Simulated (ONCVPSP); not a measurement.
# Pseudopotential generation for Zn: ONCV, PBE

Aim: build the potential from the settings below, then test how well it stands in for the atom: other configurations, scattering, ghost states and the plane-wave cutoff that it needs.

The numbers are computed with ONCVPSP 4.0.1.1 (patched build) (PBE, scalar-relativistic, spin-unpolarised reference atom).

15 further runs of the same task are left out: 4 that didn't finish, 11 set aside as unsound or not needed.

## 1. The atom and the settings

The settings as typed:

| Quantity | Value |
| --- | --- |
| element | zinc (Zn, Z = 30) |
| type | optimised norm-conserving Vanderbilt (ONCV) |
| frozen core | [Ne] |
| valence charge | 20 |
| reference configuration | 3s2 3p6 3d10 4s1.75 (charge +0.25) |
| partial waves | 3s+4s: rc 1.15 bohr, ncon 5, nbas 8, qcut 13.3 1/bohr, 2 projectors; 3p: rc 0.95 bohr, ncon 4, nbas 8, qcut 11.9 1/bohr, 2 projectors, debl 0.6 Ha; 3d: rc 0.75 bohr, ncon 3, nbas 7, qcut 12.8 1/bohr, local |
| local potential | the d channel |
| core correction | polynomial model core, fcfact 0.35 |

The nodes and maxima of the atom's own shells, from an earlier all-electron run, set the scale for the radii.

All-electron outer shells of the reference configuration (PBE, scalar-relativistic, ld1.x):

```
shell  level (eV)  outermost node (bohr)  outermost maximum (bohr)
   2p    -1006.25                      –                      0.15
   3s     -131.48                   0.28                      0.59
   3p      -85.65                   0.25                      0.59
   3d      -12.38                      –                      0.57
   4s       -7.87                   0.85                      2.06
   4p       -2.62                   0.92                      2.89
```

## 2. Generation

Zn.dat reads:

```
# ATOM AND REFERENCE CONFIGURATION
# atsym  z   nc   nv     iexc    psfile
  Zn 30.00    3    4        4      upf
#
#   n    l    f
    1    0    2.00
    2    0    2.00
    2    1    6.00
    3    0    2.00
    3    1    6.00
    3    2   10.00
    4    0    1.75
#
# PSEUDOPOTENTIAL AND OPTIMIZATION
# lmax
    2
#
#   l,   rc,      ep,       ncon, nbas, qcut
    0    1.15    0.00    5    8   13.30
    1    0.95    0.00    4    8   11.90
    2    0.75    0.00    3    7   12.80
#
# LOCAL POTENTIAL
# lloc, lpopt,  rc(5),   dvloc0
    2    5    0.75    0.00
#
# VANDERBILT-KLEINMAN-BYLANDER PROJECTORs
# l, nproj, debl
    0    2    3.00
    1    2    0.60
    2    0    3.50
#
# MODEL CORE CHARGE
# icmod, fcfact, rcfact
    1    0.35    0.00
#
# LOG DERIVATIVE ANALYSIS
# epsh1, epsh2, depsh
   -6.00    5.00    0.04
#
# OUTPUT GRID
# rlmax, drl
    6.00    0.01
#
# TEST CONFIGURATIONS
# ncnf
    4
# nvcnf
#   n    l    f
    4
    3    0    2.00
    3    1    6.00
    3    2   10.00
    4    0    2.00
#
    4
    3    0    2.00
    3    1    6.00
    3    2   10.00
    4    0    1.00
#
    4
    3    0    2.00
    3    1    6.00
    3    2   10.00
    4    0    0.00
#
    4
    3    0    2.00
    3    1    6.00
    3    2    8.00
    4    0    0.00
#
```

Started as:

```
oncvpsp.x < Zn.dat > Zn.out
```

The output, Zn.out (without the consistency checks and plot data):

```text
ONCVPSP  (Optimized Norm-Conservinng Vanderbilt PSeudopotential)
scalar-relativistic version 4.0.1.1, modified

#   n    l    f        energy (Ha)
    1    0    2.00    -3.5014731E+02
    2    0    2.00    -4.2649294E+01
    2    1    6.00    -3.6978859E+01
    3    0    2.00    -4.8318460E+00
    3    1    6.00    -3.1477595E+00
    3    2   10.00    -4.5505578E-01
    4    0    1.75    -2.8916845E-01

Reference configufation results
  iterations    31
  all-electron total energy (Ha)   -1.79595521D+03

Begin loop to  construct optimized pseudo wave functions
and semi-local pseudopoentials for all angular momenta

Calculating optimized projector #   1

 for l=   0

    Fraction of norm inside rc  0.949192
    Optimizing pswf for qcut=  13.29 a_B^-1,  ecut=  88.38 Ha
    Residual kinetic energy error=  6.48D-07 Ha

    Energy error per electron        Cutoff
         Ha          eV             Ha
         0.01000     0.27211       47.59
         0.00100     0.02721       61.14
         0.00010     0.00272       71.42
         0.00001     0.00027       79.50

Calculating optimized projector #   2

 for l=   0

    Fraction of norm inside rc  0.039006
    Optimizing pswf for qcut=  13.29 a_B^-1,  ecut=  88.38 Ha
    Residual kinetic energy error=  2.05D-07 Ha

    Energy error per electron        Cutoff
         Ha          eV             Ha
         0.01000     0.27211       31.25
         0.00100     0.02721       50.34
         0.00010     0.00272       64.02
         0.00001     0.00027       74.65

WARNING wellstate: negative energy specified for n= 4 l=  1
WARNING scattering state with energy  0.25000000
WARNING will be used for the first projector

   Wellstate for l =  1  n =  4
     eigenvalue =   0.2500
     asymptotic potential =   0.7500
     half-point radius =  2.7063

Calculating optimized projector #   1

 for l=   1

    Fraction of norm inside rc  0.814433
    Optimizing pswf for qcut=  11.92 a_B^-1,  ecut=  71.05 Ha
    Residual kinetic energy error=  1.22D-06 Ha

    Energy error per electron        Cutoff
         Ha          eV             Ha
         0.01000     0.27211       39.79
         0.00100     0.02721       50.32
         0.00010     0.00272       58.39
         0.00001     0.00027       65.26

Calculating optimized projector #   2

 for l=   1

    Fraction of norm inside rc  0.040357
    Optimizing pswf for qcut=  11.92 a_B^-1,  ecut=  71.05 Ha
    Residual kinetic energy error=  8.29D-07 Ha

    Energy error per electron        Cutoff
         Ha          eV             Ha
         0.01000     0.27211       29.81
         0.00100     0.02721       41.15
         0.00010     0.00272       51.19
         0.00001     0.00027       58.80

Calculating optimized projector #   1

 for l=   2

    Fraction of norm inside rc  0.479403
    Optimizing pswf for qcut=  12.78 a_B^-1,  ecut=  81.61 Ha
    Residual kinetic energy error=  1.98D-02 Ha

    Energy error per electron        Cutoff
         Ha          eV             Ha
         0.01000     0.27211      115.13
         0.00100     0.02721      343.55

Construct Vanderbilt / Kleinmman-Bylander projectors

B matrix Hermiticity error, ll=   0
   1   2    5.7316E-04

  Orthonormal projector coefficients -5.7068E+01  2.3347E+01

B matrix Hermiticity error, ll=   1
   1   2    4.8579E-04

  Orthonormal projector coefficients -1.5880E+01  1.4319E+01

Model core correction analysis
  based on d2Exc/dn_idn_j

d2excae - all-electron derivatives

   -4.392304D-02   -4.059239D-02   -2.913696D-02   -1.334505D-03
   -4.066349D-02   -3.886410D-02   -2.822870D-02   -1.204428D-03
   -2.945573D-02   -2.851510D-02   -2.399613D-02   -8.752883D-04
   -1.587372D-03   -1.502888D-03   -1.194883D-03   -8.468975D-05

d2excps - pseudofunction derivatives with no core correction

   -4.471377D-02   -4.159153D-02   -3.224192D-02   -1.460806D-03
   -4.166249D-02   -3.952253D-02   -3.126013D-02   -1.288857D-03
   -3.256052D-02   -3.154623D-02   -2.590062D-02   -1.015123D-03
   -1.713428D-03   -1.587137D-03   -1.334712D-03   -9.469091D-05

rms 2nd derivative error    1.666307E-03

Polynomial model core charge

d2excps - pseudofunction derivatives with core correction

   -4.043888D-02   -3.888419D-02   -3.115377D-02   -1.174126D-03
   -3.895513D-02   -3.766361D-02   -3.040900D-02   -1.105268D-03
   -3.147220D-02   -3.069508D-02   -2.543773D-02   -9.379922D-04
   -1.426876D-03   -1.403535D-03   -1.257572D-03   -7.592205D-05

rms 2nd derivative error    1.565529E-03

Pseudoatom total energy -226.005262

Diagnostic tests using Vanderbilt-Kleinman-Bylander pseudopotentials
  1 or more projectors used as specified by nproj input data

   l    rcore       rmatch      e in        delta e   norm test  slope test

   0   1.1531527   1.1881649  -4.8318460   0.0000315   1.0001596   1.0001438
   0   1.1531527   1.1881649  -0.2891685   0.0000089   1.0000636   1.0000479

   1   0.9522510   0.9811634  -3.1477595  -0.0000566   1.0002705   1.0002975
   1   0.9522510   0.9811634   0.2500000  -0.0000265   1.0004223   1.0004223

   2   0.7541022   0.7769984  -0.4550558  -0.0003375   0.9998955   0.9992761

 Testing for bound ghosts
   n   l    E NL Schr. Eq   E Basis Diag.   E Cutoff

       0                      -25.226027    198.65  WARNING - GHOST(-)
   1   0       -4.831815       -4.826575    198.65
   2   0       -0.289160       -0.100522    198.65

   2   1       -3.147816       -3.145876    334.22

 Testing for highly-localized positive-energy ghosts
       l    <radius>/rc     E Basis Diag.   E Cutoff

Test configuration 0

   n   l     f        eae           eps        diff
   1   0  2.0000 -350.14730600
   2   0  2.0000  -42.64929399
   2   1  6.0000  -36.97885884
   3   0  2.0000   -4.83184604   -4.83181457    3.15D-05
   3   1  6.0000   -3.14775947   -3.14781603   -5.66D-05
   3   2 10.0000   -0.45505578   -0.45539330   -3.38D-04
   4   0  1.7500   -0.28916845   -0.28915955    8.91D-06

    Total energies and differences
      AE_ref= -1.79595521D+03  AE_tst= -1.79595521D+03  dif=  0.00D+00
      PS_ref= -2.26005262D+02  PS_tst= -2.26005262D+02  dif= -2.27D-13
      PSP excitation error=  2.27D-13

Test configuration 1

   n   l     f        eae           eps        diff
   1   0  2.0000 -350.06445616
   2   0  2.0000  -42.56792348
   2   1  6.0000  -36.89736575
   3   0  2.0000   -4.74920109   -4.74922261   -2.15D-05
   3   1  6.0000   -3.06498485   -3.06509298   -1.08D-04
   3   2 10.0000   -0.37265387   -0.37297955   -3.26D-04
   4   0  2.0000   -0.21971926   -0.21971390    5.36D-06

    Total energies and differences
      AE_ref= -1.79595521D+03  AE_tst= -1.79601874D+03  dif= -6.35D-02
      PS_ref= -2.26005262D+02  PS_tst= -2.26068804D+02  dif= -6.35D-02
      PSP excitation error=  4.57D-06

Test configuration 2

   n   l     f        eae           eps        diff
   1   0  2.0000 -350.42135238
   2   0  2.0000  -42.91734076
   2   1  6.0000  -37.24740084
   3   0  2.0000   -5.10449800   -5.10428126    2.17D-04
   3   1  6.0000   -3.42081080   -3.42067838    1.32D-04
   3   2 10.0000   -0.72618666   -0.72657474   -3.88D-04
   4   0  1.0000   -0.51441851   -0.51438723    3.13D-05

    Total energies and differences
      AE_ref= -1.79595521D+03  AE_tst= -1.79565534D+03  dif=  3.00D-01
      PS_ref= -2.26005262D+02  PS_tst= -2.25705380D+02  dif=  3.00D-01
      PSP excitation error= -1.81D-05

Test configuration 3

   n   l     f        eae           eps        diff
   1   0  2.0000 -350.83756540
   2   0  2.0000  -43.32207430
   2   1  6.0000  -37.65307431
   3   0  2.0000   -5.51656336   -5.51608436    4.79D-04
   3   1  6.0000   -3.83325218   -3.83282694    4.25D-04
   3   2 10.0000   -1.13393886   -1.13444887   -5.10D-04

    Total energies and differences
      AE_ref= -1.79595521D+03  AE_tst= -1.79497759D+03  dif=  9.78D-01
      PS_ref= -2.26005262D+02  PS_tst= -2.25027617D+02  dif=  9.78D-01
      PSP excitation error= -2.87D-05

Test configuration 4

   n   l     f        eae           eps        diff
   1   0  2.0000 -352.54641119
   2   0  2.0000  -45.07578734
   2   1  6.0000  -39.40284490
   3   0  2.0000   -7.15814426   -7.16578149   -7.64D-03
   3   1  6.0000   -5.45753947   -5.46388093   -6.34D-03
   3   2  8.0000   -2.69551654   -2.69805610   -2.54D-03

    Total energies and differences
      AE_ref= -1.79595521D+03  AE_tst= -1.79121638D+03  dif=  4.74D+00
      PS_ref= -2.26005262D+02  PS_tst= -2.21262690D+02  dif=  4.74D+00
      PSP excitation error= -3.74D-03
```

Wall time 3.1 s (1 thread of Neoverse-V2, shared host).

The projector energies used in the p channel were -3.148, 0.250 Ha; the program set a typed value aside.

Partial waves on a coarse radial grid (AE all-electron, PS pseudo):

| r (bohr) | 3p AE | 3p PS | 3s AE | 3s PS |
| --- | --- | --- | --- | --- |
| 0.057 | -0.4164 | 0.0333 | 0.1161 | 0.1167 |
| 0.115 | -0.6725 | 0.1305 | -0.5800 | 0.2447 |
| 0.172 | -0.5200 | 0.2770 | -0.7011 | 0.3856 |
| 0.230 | -0.1438 | 0.4601 | -0.3854 | 0.5447 |
| 0.288 | 0.2805 | 0.6566 | 0.0958 | 0.7138 |
| 0.345 | 0.6487 | 0.8426 | 0.5523 | 0.8790 |
| 0.402 | 0.9310 | 1.0045 | 0.9141 | 1.0301 |
| 0.460 | 1.1247 | 1.1319 | 1.1642 | 1.1560 |
| 0.518 | 1.2336 | 1.2148 | 1.3031 | 1.2430 |
| 0.575 | 1.2746 | 1.2521 | 1.3526 | 1.2855 |
| 0.632 | 1.2669 | 1.2498 | 1.3385 | 1.2854 |
| 0.690 | 1.2240 | 1.2139 | 1.2797 | 1.2461 |
| 0.747 | 1.1594 | 1.1547 | 1.1949 | 1.1770 |
| 0.805 | 1.0801 | 1.0785 | 1.0937 | 1.0859 |
| 0.862 | 0.9957 | 0.9952 | 0.9886 | 0.9859 |
| 0.920 | 0.9080 | 0.9077 | 0.8820 | 0.8813 |
| 0.977 | 0.8232 | 0.8230 | 0.7815 | 0.7813 |
| 1.035 | 0.7406 | 0.7404 | 0.6859 | 0.6858 |
| 1.092 | 0.6643 | 0.6641 | 0.6000 | 0.5999 |
| 1.150 | 0.5923 | 0.5921 | 0.5209 | 0.5208 |
| 1.208 | 0.5262 | 0.5261 | 0.4504 | 0.4503 |
| 1.265 | 0.4673 | 0.4671 | 0.3891 | 0.3890 |
| 1.322 | 0.4139 | 0.4138 | 0.3351 | 0.3351 |
| 1.380 | 0.3651 | 0.3650 | 0.2871 | 0.2871 |
| 1.438 | 0.3215 | 0.3214 | 0.2456 | 0.2455 |
| 1.495 | 0.2833 | 0.2832 | 0.2101 | 0.2101 |

Densities times 4π (e/bohr³); a dash where the program caps the true core:

| r (bohr) | pseudo valence | true core | model core |
| --- | --- | --- | --- |
| 0.057 | 11 | – | 755.3 |
| 0.172 | 33.49 | – | 567.2 |
| 0.288 | 77.57 | 210.3 | 190.2 |
| 0.402 | 104.5 | 27.01 | 27.01 |
| 0.518 | 93.3 | 3.038 | 3.038 |
| 0.632 | 61.4 | 0.3436 | 0.3436 |
| 0.747 | 36.31 | 0.03791 | 0.03791 |
| 0.862 | 21.44 | 0.004206 | 0.004206 |
| 0.977 | 12.52 | 0.0004708 | 0.0004708 |
| 1.092 | 7.431 | 5.363e-05 | 5.363e-05 |
| 1.208 | 4.529 | 6.01e-06 | 6.01e-06 |
| 1.322 | 2.895 | 7.16e-07 | 7.16e-07 |
| 1.438 | 1.916 | 1e-07 | 1e-07 |

## 3. Transferability, from the output's test configurations

Excitation and ionisation energies from 3s2 3p6 3d10 4s1.75, with the error of the potential.

| valence configuration | charge | ΔE all-electron (eV) | error AE − PS (meV) |
| --- | --- | --- | --- |
| 3s2 3p6 3d10 4s2 | 0 | -1.729 | +0.1 |
| 3s2 3p6 3d10 4s1 | +1 | 8.160 | -0.5 |
| 3s2 3p6 3d10 4s0 | +2 | 26.602 | -0.8 |
| 3s2 3p6 3d8 4s0 | +4 | 128.950 | -102 |

## 4. Logarithmic derivatives

Taken from the files of the generation run. The phase is arctan(r·R′/R) of the radial function R, unwrapped, with energies in Ha. A pole is an energy at which the radial function vanishes at the test radius. The pseudo phase is shifted by a multiple of π to meet the all-electron one at the reference energy. Levels narrower than the energy grid can be missing from the poles. The last column is the largest difference on the grid between −0.5 and +0.5 Ha.

```tsv
channel	radius (bohr)	reference (Ha)	poles AE	poles PS	window around the reference with phases within 0.05 rad (Ha)	largest difference near zero (rad)
s	1.17	-0.29	-4.09	-4.09	the whole range	0.000
p	0.96	-3.15	-0.71	-0.71	the whole range	0.000
d	0.76	-0.46	4.79	none	above -3.0	0.003
```

Phases (rad) along the scan:

| E (Ha) | d AE | d PS | p AE | p PS |
| --- | --- | --- | --- | --- |
| -5.96 | 0.803 | 0.857 | 0.493 | 0.493 |
| -5.40 | 0.716 | 0.773 | 0.150 | 0.150 |
| -4.84 | 0.606 | 0.667 | -0.301 | -0.302 |
| -4.28 | 0.465 | 0.528 | -0.724 | -0.724 |
| -3.72 | 0.287 | 0.347 | -1.020 | -1.020 |
| -3.16 | 0.068 | 0.121 | -1.211 | -1.211 |
| -2.60 | -0.181 | -0.143 | -1.339 | -1.339 |
| -2.04 | -0.433 | -0.412 | -1.429 | -1.429 |
| -1.48 | -0.662 | -0.654 | -1.498 | -1.498 |
| -0.92 | -0.852 | -0.851 | -1.553 | -1.553 |
| -0.36 | -1.003 | -1.003 | -1.599 | -1.599 |
| 0.20 | -1.123 | -1.121 | -1.640 | -1.640 |
| 0.76 | -1.217 | -1.212 | -1.677 | -1.677 |
| 1.32 | -1.294 | -1.284 | -1.714 | -1.714 |
| 1.88 | -1.357 | -1.343 | -1.750 | -1.750 |
| 2.44 | -1.410 | -1.391 | -1.788 | -1.788 |
| 3.00 | -1.456 | -1.431 | -1.828 | -1.828 |
| 3.56 | -1.496 | -1.466 | -1.873 | -1.874 |
| 4.12 | -1.532 | -1.496 | -1.926 | -1.927 |
| 4.68 | -1.565 | -1.523 | -1.988 | -1.990 |

## 5. What came out

| quantity | value |
| --- | --- |
| cutoffs | not determined |
| bound ghosts | s at -686.44 eV |
| GHOST(+) flags | none at low energy |
| largest test error (AE − PS) | -102 meV, for 3s2 3p6 3d8 4s0 |
| largest phase difference near zero energy, channels read | 0.003 rad |
| rms error of d²Exc/dn², without and with the model core | 1.67 and 1.57 mHa |
| projector energies reset by the program | p: -3.148, 0.250 Ha |

**Reading.** It has a bound ghost (s), a state that the atom doesn't have, and that rules the file out. By total energies transferability is fair for so large an energy: the largest error is 102 meV on 129.0 eV, for 3s2 3p6 3d8 4s0. That test lies far up in energy; among those under 40 eV, nearer to bonding, the largest error is 0.8 meV. No common cutoff is read, since the d wave doesn't reach the tolerances within the program's table (it needs 115 Ha for the loosest): the potential is too hard for practical use. Near zero energy the phases of the channels with partial waves agree within 0.003 rad.
